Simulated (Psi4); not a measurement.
# C2H7AlO (SMILES C[CH2][AlH][OH]): B3LYP/6-31G(d) (spherical functions)

Aim: the energy change on altering one bond length of C2H7AlO at B3LYP/6-31G* (spherical functions), from 2 runs. The job is set up through a Python script.

The results are computed with Psi4 1.11.

2 further runs of the same task are left out: 2 set aside as unsound or not needed. Runs told in other sessions of the task aren't counted.

**1. The structure to begin with**

C2H7AlO has 11 atoms, charge 0, and is taken as a singlet. SMILES: `C[CH2][AlH][OH]`. The shape is that of a PBE0-D4/def2-TZVP optimisation. This is one conformer, not always the lowest.

Bond lengths: C1–C2 1.529 Å, C2–Al3 1.957 Å, Al3–O4 1.701 Å, C1–H5 1.094 Å, C1–H6 1.094 Å, C1–H7 1.094 Å, C2–H8 1.098 Å, C2–H9 1.098 Å, Al3–H10 1.582 Å, O4–H11 0.956 Å. Some angles: C1–C2–Al3 116.3°, C2–Al3–O4 121.1°, C1–C2–H8 110.2°, C1–C2–H9 110.2°, Al3–C2–H8 107.6°, Al3–C2–H9 107.6°, C2–C1–H5 111.7°, C2–C1–H6 112.3°, C2–C1–H7 111.7°, C2–Al3–H10 123.9°.

**2. The energy at B3LYP/6-31G(d) (spherical functions)**

Input file c2h7alo.xyz:

```xyz
11
C2H7AlO
C     -1.111600     0.829400     0.106400
C      0.175900     0.388000     0.802000
Al     1.254500    -0.947900    -0.137800
O      0.762600    -1.576800    -1.639300
H     -1.791000    -0.011900    -0.058700
H     -1.662600     1.575000     0.687600
H     -0.910600     1.273300    -0.872900
H     -0.049300    -0.010000     1.800700
H      0.818800     1.256800     0.997900
H      2.622300    -1.522700     0.412400
H     -0.043800    -1.310100    -2.077800
```

Input file c2h7alo.py:

```python
import psi4

psi4.set_memory(2200000000)
psi4.set_num_threads(1)
psi4.set_output_file('c2h7alo.out', False)

with open('c2h7alo.xyz') as f:
    atoms = ''.join(f.readlines()[2:])
geom = psi4.geometry('0 1\n' + atoms + 'symmetry c1\nno_reorient\nno_com')

psi4.set_options({
    'basis': '6-31G*',
    'puream': True,
    'e_convergence': 1e-09,
    'd_convergence': 1e-08,
    'scf_type': 'pk',
    'dft_radial_points': 99,
    'dft_spherical_points': 590,
})

energy_value, wavefunction = psi4.energy('B3LYP', molecule=geom, return_wfn=True)
print('E =', round(energy_value, 9))
for k, v in sorted(psi4.core.scalar_variables().items()):
    print(f'{k:45s} {v:18.10f}')
```

Run with:

```console
$ python c2h7alo.py
```

c2h7alo.out:

```text
[...]
  Running in c1 symmetry.
[...]
  Nuclear repulsion =  154.697806134129877
[...]
  Multiplicity = 1
[...]
  Nalpha       = 20
  Nbeta        = 20
[...]
    Number of basis functions: 74
[...]
   @RKS iter   1:  -397.62891987809786   -3.71383e-01   1.38673e-02 DIIS/ADIIS
[...]
   @RKS iter  12:  -398.12209150022545    2.84217e-13   2.53614e-09 DIIS
[...]
    Orbital Energies [Eh]
    ---------------------
    Doubly Occupied:
       1A    -56.018743     2A    -19.120160     3A    -10.172596
       4A    -10.155750     5A     -4.117860     6A     -2.674901
       7A     -2.668741     8A     -2.666741     9A     -0.964534
      10A     -0.746776    11A     -0.608322    12A     -0.494057
      13A     -0.437067    14A     -0.421684    15A     -0.373149
      16A     -0.347190    17A     -0.346279    18A     -0.323219
      19A     -0.311446    20A     -0.261188
[...]
  @RKS Final Energy:  -398.12209150022545
   => Energetics <=
    Nuclear Repulsion Energy =            154.6978061341298769
    One-Electron Energy =                -855.5600049878987647
    Two-Electron Energy =                 335.7210566799122944
    DFT Exchange-Correlation Energy =     -32.9809493263688580
    Empirical Dispersion Energy =           0.0000000000000000
    VV10 Nonlocal Energy =                  0.0000000000000000
    Total Energy =                       -398.1220915002254515
[...]
 Multipole Moments:
 ------------------------------------------------------------------------------------
     Multipole            Electronic (a.u.)      Nuclear  (a.u.)        Total (a.u.)
 ------------------------------------------------------------------------------------
 L = 1.  Multiply by 2.5417464519 to convert [e a0] to [Debye]
 Dipole X            :        -30.4265160           29.8177996           -0.6087165
 Dipole Y            :         31.4376552          -30.9580603            0.4795948
 Dipole Z            :         16.2929025          -16.1877719            0.1051306
 Magnitude           :                                                    0.7820482
[...]
```

The script printed:

```text
E = -398.1220915
CURRENT ENERGY                                   -398.1220915002
CURRENT REFERENCE ENERGY                         -398.1220915002
DD SOLVATION ENERGY                                 0.0000000000
DFT FUNCTIONAL TOTAL ENERGY                      -398.1220915002
DFT TOTAL ENERGY                                 -398.1220915002
DFT VV10 ENERGY                                     0.0000000000
DFT XC ENERGY                                     -32.9809493264
GRID ELECTRONS ALPHA                               19.9999956550
GRID ELECTRONS BETA                                19.9999956550
GRID ELECTRONS TOTAL                               39.9999913099
NUCLEAR REPULSION ENERGY                          154.6978061341
ONE-ELECTRON ENERGY                              -855.5600049879
PCM POLARIZATION ENERGY                             0.0000000000
PE ENERGY                                           0.0000000000
SCF ITERATION ENERGY                             -398.1220915002
SCF ITERATIONS                                     12.0000000000
SCF TOTAL ENERGY                                 -398.1220915002
TWO-ELECTRON ENERGY                               335.7210566799
XC GRID RADIAL POINTS                              99.0000000000
XC GRID SPHERICAL POINTS                          590.0000000000
XC GRID TOTAL POINTS                           607088.0000000000
```

It took 18 s on 1 thread of AMD EPYC 7R43 (Zen 3), shared host; peak memory 1.4 GiB.

**3. The distorted shape: energy and forces at B3LYP/6-31G(d) (spherical functions)**

Input file run.py:

```python
import psi4

psi4.set_memory('2200 MB')
psi4.set_num_threads(1)
psi4.set_output_file('run.log', False)

molecule = psi4.geometry("""
C     -2.83058108     1.81759528    -0.19331142
C      0.33240283     0.73321374     1.51556035
Al     2.37066142    -1.79127139    -0.26040426
O      1.44110514    -2.97972015    -3.09782804
H     -4.11446101     0.22776869    -0.50530521
H     -3.87182017     3.22657508     0.90499740
H     -2.45074613     2.65644471    -2.04392022
H     -0.09316350    -0.01889726     3.40282983
H      1.54730775     2.37500779     1.88575770
H      4.95542882    -2.87748597     0.77932305
H     -0.08277000    -2.47573020    -3.92647294
units au
symmetry c1
""")

psi4.set_options(dict(puream=True, e_convergence=1e-09, d_convergence=1e-08, scf_type='pk', dft_radial_points=99, dft_spherical_points=590))

energy_value, wavefunction = psi4.gradient("b3lyp/6-31G*", return_wfn=True)
psi4.oeprop(wavefunction, "QUADRUPOLE", "MULLIKEN_CHARGES", "LOWDIN_CHARGES")
print('gradient / Eh bohr^-1')
print(energy_value.np.round(6))
print(f'energy = {wavefunction.energy():.10f} Eh')
```

Run with:

```console
$ python run.py
```

run.log:

```text
[...]
  Running in c1 symmetry.
[...]
  Nuclear repulsion =  147.506337466200165
[...]
  Multiplicity = 1
[...]
  Nalpha       = 20
  Nbeta        = 20
[...]
    Number of basis functions: 74
[...]
   @RKS iter   1:  -397.64687476360103   -7.41669e-01   1.29539e-02 ADIIS/DIIS
[...]
   @RKS iter  12:  -398.07195046062969   -3.41061e-13   2.87814e-09 DIIS
[...]
  @RKS Final Energy:  -398.07195046062969
   => Energetics <=
    Nuclear Repulsion Energy =            147.5063374662001650
    One-Electron Energy =                -841.2295965581167820
    Two-Electron Energy =                 328.5287809032286077
    DFT Exchange-Correlation Energy =     -32.8774722719417198
    Empirical Dispersion Energy =           0.0000000000000000
    VV10 Nonlocal Energy =                  0.0000000000000000
    Total Energy =                       -398.0719504606296937
[...]
  -Total Gradient:
     Atom            X                  Y                   Z
    ------   -----------------  -----------------  -----------------
       1       -0.043571978486     0.014016027267    -0.025096673113
       2        0.046880833065    -0.014705321307     0.027507764284
       3        0.004898446059    -0.004150194642    -0.001024681943
       4       -0.007423906485     0.008330531362     0.005070228790
       5       -0.007288466226     0.006233486031    -0.005051688149
       6       -0.008212701832     0.001081730277    -0.007174037830
       7       -0.010559624437     0.001473423776    -0.002012174516
       8        0.010792617160    -0.002467930811     0.001483187977
       9        0.007857161625    -0.006686825876     0.004202234077
      10       -0.000720244156     0.000071785842    -0.000708702380
      11        0.007351260405    -0.003186611258     0.002822621895
[...]
 Multipole Moments:
 ------------------------------------------------------------------------------------
     Multipole            Electronic (a.u.)      Nuclear  (a.u.)        Total (a.u.)
 ------------------------------------------------------------------------------------
 L = 1.  Multiply by 2.5417464519 to convert [e a0] to [Debye]
 Dipole X            :          4.7192701           -5.3311018           -0.6118318
 Dipole Y            :         -4.4388644            4.9253912            0.4865268
 Dipole Z            :         -1.8749819            1.9874476            0.1124657
 Magnitude           :                                                    0.7897436
 L = 2.  Multiply by 1.3450342976 to convert [e a0^2] to [Debye ang]
 Quadrupole XX       :       -215.0525429          190.5013328          -24.5512101
 Quadrupole XY       :        135.6846531         -133.2542887            2.4303645
[...]
```

The script printed:

```text
gradient / Eh bohr^-1
[[-4.3572e-02  1.4016e-02 -2.5097e-02]
 [ 4.6881e-02 -1.4705e-02  2.7508e-02]
 [ 4.8980e-03 -4.1500e-03 -1.0250e-03]
 [-7.4240e-03  8.3310e-03  5.0700e-03]
 [-7.2880e-03  6.2330e-03 -5.0520e-03]
 [-8.2130e-03  1.0820e-03 -7.1740e-03]
 [-1.0560e-02  1.4730e-03 -2.0120e-03]
 [ 1.0793e-02 -2.4680e-03  1.4830e-03]
 [ 7.8570e-03 -6.6870e-03  4.2020e-03]
 [-7.2000e-04  7.2000e-05 -7.0900e-04]
 [ 7.3510e-03 -3.1870e-03  2.8230e-03]]
energy = -398.0719504606 Eh
```

Wall time 24 s (1 thread of AMD EPYC 7R43 (Zen 3), shared host); peak memory 1.3 GiB.

**4. What came out**

At B3LYP/6-31G* (spherical functions):

| quantity | value |
| --- | --- |
| first shape: total energy | -398.12209 Eh |
| first shape: dipole moment | 1.99 D |
| first shape: HOMO energy | -7.11 eV |
| first shape: LUMO energy | -0.47 eV |
| first shape: HOMO–LUMO gap | 6.63 eV |
| distorted shape: total energy | -398.07195 Eh |
| distorted shape: dipole moment | 2.01 D |
| distorted shape: HOMO energy | -7.26 eV |
| distorted shape: LUMO energy | -0.43 eV |
| distorted shape: HOMO–LUMO gap | 6.83 eV |
| distorted shape: largest force on an atom | 2.896 eV/Å |
| energy change with the C1–C2 bond stretched from 1.529 to 1.987 Å | 1.364 eV |

In words: With the C1–C2 bond stretched from 1.529 to 1.987 Å the energy rises by 1.36 eV (132 kJ/mol). The first shape isn't relaxed at this level, so the change isn't measured from a minimum.
